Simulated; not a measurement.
**CaO (Lime): further runs on the relaxed cell**

One table from this session's results is given with a row withheld; the runs are named, their logs left out.

Method: DFT PBE, scalar-relativistic, plane waves, PAW.

## The system as given

It takes space group Fm-3m (No. 225, cubic). The conventional cell has a = 4.830 Å, b = 4.830 Å, c = 4.830 Å, α = 90.00°, β = 90.00°, γ = 90.00°. Ca (site symmetry m-3m) is surrounded by 6 O at 2.42 Å. O (site symmetry m-3m) is surrounded by 6 Ca at 2.42 Å.

As a file:

```cif
data_structure
_symmetry_space_group_name_H-M 'P 1'
_symmetry_Int_Tables_number 1
_cell_length_a 3.4154
_cell_length_b 3.4154
_cell_length_c 3.4154
_cell_angle_alpha 60.000
_cell_angle_beta 60.000
_cell_angle_gamma 60.000
_cell_volume 28.17
loop_
_atom_site_label
_atom_site_type_symbol
_atom_site_fract_x
_atom_site_fract_y
_atom_site_fract_z
_atom_site_occupancy
Ca1 Ca 0.00000 0.00000 0.00000 1
O1 O 0.50000 0.50000 0.50000 1
```

It is the result of an earlier relaxation at this level (volume 14.09 Å³/atom; gap on the mesh: 3.66 eV).

The first run:

The input, input.yaml:

```yaml
crystal:
  lattice:
    - [0.0, 2.4150559802, 2.4150559802]
    - [2.4150559802, 0.0, 2.4150559802]
    - [2.4150559802, 2.4150559802, 0.0]
  atoms:
    - { symbol: Ca, position: [0.0, 0.0, 0.0] }
    - { symbol: O, position: [0.5, 0.5, 0.5] }
basis:
  ecutwfc: 420
kpoints:
  mp_grid: { grid: [8, 8, 8] }
hamiltonian:
  xc: pbesol
scf:
  occupations: { method: gaussian, width: 0.02 }
output:
  forces: true
  stress: true
  eigenvalues: true
relax:
  adjacent_minimum: "off"
  f_tol: 0.005
  max_steps: 50
  cell: { stress_tol: 0.05 }
```

Started as:

```bash
$ dft run input.yaml --threads 1 --pin off --max-ram 2560MiB --backend cpu --events-out ev --progress --plain --runs-dir out
```

Among the steps run: The cell under PBEsol; Relaxing with LDA; The cell under PBE+D3(BJ).

One table of the session follows, with a row left open; its other results are not shown here.

```
functional  a (Å)  b (Å)  c (Å)  volume (Å³/atom)  gap on the mesh (eV)
       PBE  3.415  3.415  3.415             14.09                  3.66
    PBEsol  3.371  3.371  3.371             13.54                  3.54
       LDA  3.329  3.329  3.329             13.04                  3.45
PBE+D3(BJ)      ?      ?      ?                 ?                     ?
```

Estimate the missing values for PBE+D3(BJ).

As computed: a (Å): 3.382; b (Å): 3.382; c (Å): 3.382; volume (Å³/atom): 13.68; gap on the mesh (eV): 3.65. In the column «a (Å)» it lies between PBEsol (3.371) and PBE (3.415).

The volumes rise in the order LDA, PBEsol, PBE+D3(BJ), PBE, over 8.0 %. PBE comes nearest to the reported cell (+1.1 %).

Wall times with 2 atoms in the input, where recorded: PBE cell relaxation, 4 s; PBEsol cell relaxation, 8.3 s; LDA cell relaxation, 8.4 s; PBE+D3(BJ) cell relaxation, 8.4 s. They ran on one thread of Intel Xeon Platinum 8259CL (Skylake/Cascade Lake), where recorded. This isn't a like-for-like benchmark. Some hosts were shared, and the program was a development build.
